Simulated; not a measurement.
# A spherical quantum dot from 27 to 31 electrons

Aim: add electrons one at a time to a hard-walled sphere of radius 6.86 bohr*, with a point charge of +2 at the centre, try the lowest free levels for each, keep the configuration of least energy, and see where shells close.

The numbers are computed with a radial solver (version 2): non-relativistic spin-polarised Kohn-Sham, PBEsol, spherically averaged shells.

**1. What is given**

```
well                     : a hard-walled sphere of radius 6.86 bohr*, with a point charge of +2 at the centre
functional               : PBEsol
levels                   : named by radial order: 1s, 1p, 1d, 2s, 1f and so on
units                    : effective atomic units, hartree* and bohr*
configuration carried in : 1s2 1p6 1d10 2s2 1f(up 6, down 0) (N = 26, energy 53.616111)
```

Each count now gets its runs.

**2. N = 27**

Candidate: add 1f up. Settings of this run:

```ini
kind = hard wall
xc = PBESOL
radius = 6.86  # bohr
z = 2  # e
electrons = 27
background = 0  # e
configuration = 1s2 1p6 1d10 2s2 1f(up 7, down 0)
```

Started as:

```sh
python run_model.py task.json out
```

task.json names the series; the program runs every candidate in turn, and a move starts from the lowest state found so far. In the records, mag is the spin moment and err the last SCF error; their hartree and bohr are effective units.

The program writes no log. Results of the run, from its result record (rounded, main fields):

```text
{
  "status": "converged",
  "energy_total [hartree]": 58.240966,
  "energy_kinetic [hartree]": 14.48811,
  "energy_external [hartree]": -16.5625,
  "energy_hartree [hartree]": 68.02943,
  "energy_xc [hartree]": -7.714074,
  "energy_background [hartree]": 0.0,
  "orbitals [level, occupation, hartree, mean radius in bohr]": [
    ["1s up", 1, 4.36515, 1.17443],
    ["1p up", 3, 4.50896, 5.12696],
    ["1d up", 5, 4.59103, 5.20868],
    ["2s up", 1, 4.47442, 4.88757],
    ["1f up", 7, 4.70816, 5.28575],
    ["1s down", 1, 4.36593, 1.08693],
    ["1p down", 3, 4.54779, 5.09966],
    ["1d down", 5, 4.63101, 5.19038],
    ["2s down", 1, 4.51175, 4.94591]
  ],
  "r2_mean [bohr^2]": 25.62748,
  "mag [bohr magneton]": 7,
  "err": 4.4e-10
}
```

Candidate: add 1f down. Changed: configuration = 1s2 1p6 1d10 2s2 1f(up 6, down 1).

Result:

```text
{
  "status": "converged",
  "energy_total [hartree]": 58.2759539,
  "energy_kinetic [hartree]": 14.48785,
  "energy_external [hartree]": -16.5623,
  "energy_hartree [hartree]": 68.02903,
  "energy_xc [hartree]": -7.678633,
  "energy_background [hartree]": 0.0,
  "orbitals [level, occupation, hartree, mean radius in bohr]": [
    ["1s up", 1, 4.36519, 1.15849],
    ["1p up", 3, 4.51377, 5.12408],
    ["1d up", 5, 4.59596, 5.20681],
    ["2s up", 1, 4.479, 4.90034],
    ["1f up", 6, 4.7132, 5.28449],
    ["1s down", 1, 4.36575, 1.09659],
    ["1p down", 3, 4.5413, 5.10501],
    ["1d down", 5, 4.6243, 5.19404],
    ["2s down", 1, 4.50546, 4.94184],
    ["1f down", 1, 4.74223, 5.2755]
  ],
  "r2_mean [bohr^2]": 25.62777,
  "mag [bohr magneton]": 5,
  "err": 1.9e-09
}
```

Candidate: add 1g up. Changed: configuration = 1s2 1p6 1d10 2s2 1f(up 6, down 0) 1g(up 1, down 0).

Result:

```text
{
  "status": "converged",
  "energy_total [hartree]": 58.3909456,
  "energy_kinetic [hartree]": 14.65794,
  "energy_external [hartree]": -16.55834,
  "energy_hartree [hartree]": 68.00627,
  "energy_xc [hartree]": -7.714926,
  "energy_background [hartree]": 0.0,
  "orbitals [level, occupation, hartree, mean radius in bohr]": [
    ["1s up", 1, 4.36307, 1.1694],
    ["1p up", 3, 4.50819, 5.12659],
    ["1d up", 5, 4.59028, 5.20846],
    ["2s up", 1, 4.47358, 4.89213],
    ["1f up", 6, 4.70742, 5.2856],
    ["1g up", 1, 4.85741, 5.35716],
    ["1s down", 1, 4.3638, 1.08535],
    ["1p down", 3, 4.54696, 5.0976],
    ["1d down", 5, 4.63027, 5.18884],
    ["2s down", 1, 4.51088, 4.94532]
  ],
  "r2_mean [bohr^2]": 25.64673,
  "mag [bohr magneton]": 7,
  "err": 4.4e-10
}
```

Candidate: move 1f up to 1f down: the same state as a run above.

| candidate | configuration | above the lowest (hartree*) |
| --- | --- | --- |
| add 1f up | 1s2 1p6 1d10 2s2 1f(up 7, down 0) | lowest |
| add 1f down | 1s2 1p6 1d10 2s2 1f(up 6, down 1) | 0.0350 |
| add 1g up | 1s2 1p6 1d10 2s2 1f(up 6, down 0) 1g(up 1, down 0) | 0.150 |
| move 1f up to 1f down | 1s2 1p6 1d10 2s2 1f(up 6, down 1) | 0.0350 |

Kept: 1s2 1p6 1d10 2s2 1f(up 7, down 0).

**3. N = 28**

Candidate: add 1f down. Settings of this run:

```ini
kind = hard wall
xc = PBESOL
radius = 6.86  # bohr
z = 2  # e
electrons = 28
background = 0  # e
configuration = 1s2 1p6 1d10 2s2 1f(up 7, down 1)
```

The program writes no log. Results of the run, from its result record (rounded, main fields):

```text
{
  "status": "converged",
  "energy_total [hartree]": 63.0723416,
  "energy_kinetic [hartree]": 15.22882,
  "energy_external [hartree]": -16.91643,
  "energy_hartree [hartree]": 72.80633,
  "energy_xc [hartree]": -8.046384,
  "energy_background [hartree]": 0.0,
  "orbitals [level, occupation, hartree, mean radius in bohr]": [
    ["1s up", 1, 4.5422, 1.18373],
    ["1p up", 3, 4.68153, 5.14151],
    ["1d up", 5, 4.76306, 5.22088],
    ["2s up", 1, 4.64722, 4.89281],
    ["1f up", 7, 4.87957, 5.29618],
    ["1s down", 1, 4.54298, 1.09993],
    ["1p down", 3, 4.71394, 5.12019],
    ["1d down", 5, 4.79635, 5.20655],
    ["2s down", 1, 4.67828, 4.95369],
    ["1f down", 1, 4.91365, 5.28606]
  ],
  "r2_mean [bohr^2]": 25.85323,
  "mag [bohr magneton]": 6,
  "err": 4.2e-10
}
```

Candidate: add 1g up. Changed: configuration = 1s2 1p6 1d10 2s2 1f(up 7, down 0) 1g(up 1, down 0).

Result:

```text
{
  "status": "converged",
  "energy_total [hartree]": 63.1816694,
  "energy_kinetic [hartree]": 15.39839,
  "energy_external [hartree]": -16.91255,
  "energy_hartree [hartree]": 72.78362,
  "energy_xc [hartree]": -8.087779,
  "energy_background [hartree]": 0.0,
  "orbitals [level, occupation, hartree, mean radius in bohr]": [
    ["1s up", 1, 4.5401, 1.19666],
    ["1p up", 3, 4.67615, 5.14372],
    ["1d up", 5, 4.75758, 5.22233],
    ["2s up", 1, 4.64202, 4.88227],
    ["1f up", 7, 4.87402, 5.29714],
    ["1g up", 1, 5.02328, 5.36691],
    ["1s down", 1, 4.54108, 1.08794],
    ["1p down", 3, 4.71964, 5.11306],
    ["1d down", 5, 4.80235, 5.20151],
    ["2s down", 1, 4.68373, 4.95819]
  ],
  "r2_mean [bohr^2]": 25.87115,
  "mag [bohr magneton]": 8,
  "err": 4.8e-10
}
```

Candidate: add 1g down. Changed: configuration = 1s2 1p6 1d10 2s2 1f(up 7, down 0) 1g(up 0, down 1).

Result:

```text
{
  "status": "converged",
  "energy_total [hartree]": 63.2223269,
  "energy_kinetic [hartree]": 15.39845,
  "energy_external [hartree]": -16.91209,
  "energy_hartree [hartree]": 72.78256,
  "energy_xc [hartree]": -8.04659,
  "energy_background [hartree]": 0.0,
  "orbitals [level, occupation, hartree, mean radius in bohr]": [
    ["1s up", 1, 4.54002, 1.17904],
    ["1p up", 3, 4.68073, 5.13963],
    ["1d up", 5, 4.76233, 5.21943],
    ["2s up", 1, 4.64634, 4.89547],
    ["1f up", 7, 4.87892, 5.29504],
    ["1s down", 1, 4.54079, 1.0968],
    ["1p down", 3, 4.71315, 5.12046],
    ["1d down", 5, 4.79556, 5.20687],
    ["2s down", 1, 4.67745, 4.95701],
    ["1g down", 1, 5.06282, 5.35923]
  ],
  "r2_mean [bohr^2]": 25.87206,
  "mag [bohr magneton]": 6,
  "err": 4.1e-10
}
```

Candidate: move 1f up to 1f down. Changed: configuration = 1s2 1p6 1d10 2s2 1f(up 6, down 2).

Result:

```text
{
  "status": "converged",
  "energy_total [hartree]": 63.1006509,
  "energy_kinetic [hartree]": 15.22851,
  "energy_external [hartree]": -16.91633,
  "energy_hartree [hartree]": 72.80619,
  "energy_xc [hartree]": -8.01771,
  "energy_background [hartree]": 0.0,
  "orbitals [level, occupation, hartree, mean radius in bohr]": [
    ["1s up", 1, 4.54231, 1.16655],
    ["1p up", 3, 4.68636, 5.13873],
    ["1d up", 5, 4.768, 5.21905],
    ["2s up", 1, 4.6518, 4.90692],
    ["1f up", 6, 4.88461, 5.29493],
    ["1s down", 1, 4.54283, 1.11115],
    ["1p down", 3, 4.70784, 5.12475],
    ["1d down", 5, 4.79006, 5.20966],
    ["2s down", 1, 4.67239, 4.94728],
    ["1f down", 2, 4.90719, 5.28831]
  ],
  "r2_mean [bohr^2]": 25.8533,
  "mag [bohr magneton]": 4,
  "err": 1.8e-09
}
```

| candidate | configuration | above the lowest (hartree*) |
| --- | --- | --- |
| add 1f down | 1s2 1p6 1d10 2s2 1f(up 7, down 1) | lowest |
| add 1g up | 1s2 1p6 1d10 2s2 1f(up 7, down 0) 1g(up 1, down 0) | 0.109 |
| add 1g down | 1s2 1p6 1d10 2s2 1f(up 7, down 0) 1g(up 0, down 1) | 0.150 |
| move 1f up to 1f down | 1s2 1p6 1d10 2s2 1f(up 6, down 2) | 0.0283 |

Kept: 1s2 1p6 1d10 2s2 1f(up 7, down 1).

From the same record, its empty bound levels (hartree) and its density (bohr, e/bohr³):

```text
empty: [["2p up", 5.2809], ["1g up", 5.0289], ["2d up", 5.4985], ["2p down", 5.2922], ["1g down", 5.0636], ["2d down", 5.515]]
r: [0.2034, 0.5444, 0.8854, 1.226, 1.567, 1.908, 2.249, 2.59, 2.931, 3.273, 3.614, 3.955, 4.296, 4.637, 4.978, 5.319, 5.66, 6.001, 6.342, 6.683]
n: [1.61, 0.4539, 0.1415, 0.04775, 0.0173, 0.007074, 0.003878, 0.003518, 0.004666, 0.007138, 0.01101, 0.01641, 0.02316, 0.03046, 0.03655, 0.0388, 0.0347, 0.02387, 0.01028, 0.001272]
```

**4. N = 29**

Candidate: add 1f down. Settings of this run:

```ini
kind = hard wall
xc = PBESOL
radius = 6.86  # bohr
z = 2  # e
electrons = 29
background = 0  # e
configuration = 1s2 1p6 1d10 2s2 1f(up 7, down 2)
```

The program writes no log. Results of the run, from its result record (rounded, main fields):

```text
{
  "status": "converged",
  "energy_total [hartree]": 68.0683361,
  "energy_kinetic [hartree]": 15.97779,
  "energy_external [hartree]": -17.26992,
  "energy_hartree [hartree]": 77.74778,
  "energy_xc [hartree]": -8.387313,
  "energy_background [hartree]": 0.0,
  "orbitals [level, occupation, hartree, mean radius in bohr]": [
    ["1s up", 1, 4.71901, 1.19453],
    ["1p up", 3, 4.85384, 5.15566],
    ["1d up", 5, 4.93484, 5.23276],
    ["2s up", 1, 4.81976, 4.89616],
    ["1f up", 7, 5.05075, 5.30633],
    ["1s down", 1, 4.71975, 1.1158],
    ["1p down", 3, 4.88018, 5.13935],
    ["1d down", 5, 4.96186, 5.22177],
    ["2s down", 1, 4.84493, 4.95726],
    ["1f down", 2, 5.07837, 5.29857]
  ],
  "r2_mean [bohr^2]": 26.06724,
  "mag [bohr magneton]": 5,
  "err": 3.2e-10
}
```

Candidate: add 1g up. Changed: configuration = 1s2 1p6 1d10 2s2 1f(up 7, down 1) 1g(up 1, down 0).

Result:

```text
{
  "status": "converged",
  "energy_total [hartree]": 68.1837076,
  "energy_kinetic [hartree]": 16.1468,
  "energy_external [hartree]": -17.26603,
  "energy_hartree [hartree]": 77.72492,
  "energy_xc [hartree]": -8.421971,
  "energy_background [hartree]": 0.0,
  "orbitals [level, occupation, hartree, mean radius in bohr]": [
    ["1s up", 1, 4.7169, 1.20865],
    ["1p up", 3, 4.84847, 5.15783],
    ["1d up", 5, 4.92937, 5.23421],
    ["2s up", 1, 4.81457, 4.8844],
    ["1f up", 7, 5.04521, 5.30731],
    ["1g up", 1, 5.19384, 5.37572],
    ["1s down", 1, 4.71788, 1.1017],
    ["1p down", 3, 4.88553, 5.1331],
    ["1d down", 5, 4.96746, 5.21734],
    ["2s down", 1, 4.85001, 4.96474],
    ["1f down", 1, 5.08421, 5.29527]
  ],
  "r2_mean [bohr^2]": 26.08437,
  "mag [bohr magneton]": 7,
  "err": 3.9e-10
}
```

Candidate: add 1g down. Changed: configuration = 1s2 1p6 1d10 2s2 1f(up 7, down 1) 1g(up 0, down 1).

Result:

```text
{
  "status": "converged",
  "energy_total [hartree]": 68.2175375,
  "energy_kinetic [hartree]": 16.14671,
  "energy_external [hartree]": -17.26573,
  "energy_hartree [hartree]": 77.72427,
  "energy_xc [hartree]": -8.387707,
  "energy_background [hartree]": 0.0,
  "orbitals [level, occupation, hartree, mean radius in bohr]": [
    ["1s up", 1, 4.71691, 1.18954],
    ["1p up", 3, 4.85307, 5.15388],
    ["1d up", 5, 4.93413, 5.23139],
    ["2s up", 1, 4.81891, 4.89924],
    ["1f up", 7, 5.05012, 5.30525],
    ["1s down", 1, 4.71765, 1.11222],
    ["1p down", 3, 4.87944, 5.13951],
    ["1d down", 5, 4.96111, 5.22199],
    ["2s down", 1, 4.84413, 4.96091],
    ["1f down", 1, 5.07761, 5.29878],
    ["1g down", 1, 5.2268, 5.36964]
  ],
  "r2_mean [bohr^2]": 26.08489,
  "mag [bohr magneton]": 5,
  "err": 3.1e-10
}
```

Candidate: move 1f up to 1f down. Changed: configuration = 1s2 1p6 1d10 2s2 1f(up 6, down 3).

Result:

```text
{
  "status": "converged",
  "energy_total [hartree]": 68.090379,
  "energy_kinetic [hartree]": 15.97747,
  "energy_external [hartree]": -17.26988,
  "energy_hartree [hartree]": 77.74777,
  "energy_xc [hartree]": -8.364985,
  "energy_background [hartree]": 0.0,
  "orbitals [level, occupation, hartree, mean radius in bohr]": [
    ["1s up", 1, 4.71917, 1.17585],
    ["1p up", 3, 4.85867, 5.15295],
    ["1d up", 5, 4.93978, 5.23096],
    ["2s up", 1, 4.82434, 4.91187],
    ["1f up", 6, 5.05579, 5.30509],
    ["1s down", 1, 4.71961, 1.12894],
    ["1p down", 3, 4.87441, 5.14329],
    ["1d down", 5, 4.95592, 5.22445],
    ["2s down", 1, 4.83937, 4.94832],
    ["1f down", 3, 5.07229, 5.3005]
  ],
  "r2_mean [bohr^2]": 26.0672,
  "mag [bohr magneton]": 3,
  "err": 1.7e-09
}
```

| candidate | configuration | above the lowest (hartree*) |
| --- | --- | --- |
| add 1f down | 1s2 1p6 1d10 2s2 1f(up 7, down 2) | lowest |
| add 1g up | 1s2 1p6 1d10 2s2 1f(up 7, down 1) 1g(up 1, down 0) | 0.115 |
| add 1g down | 1s2 1p6 1d10 2s2 1f(up 7, down 1) 1g(up 0, down 1) | 0.149 |
| move 1f up to 1f down | 1s2 1p6 1d10 2s2 1f(up 6, down 3) | 0.0220 |

Kept: 1s2 1p6 1d10 2s2 1f(up 7, down 2).

[end of part 1 of 2]
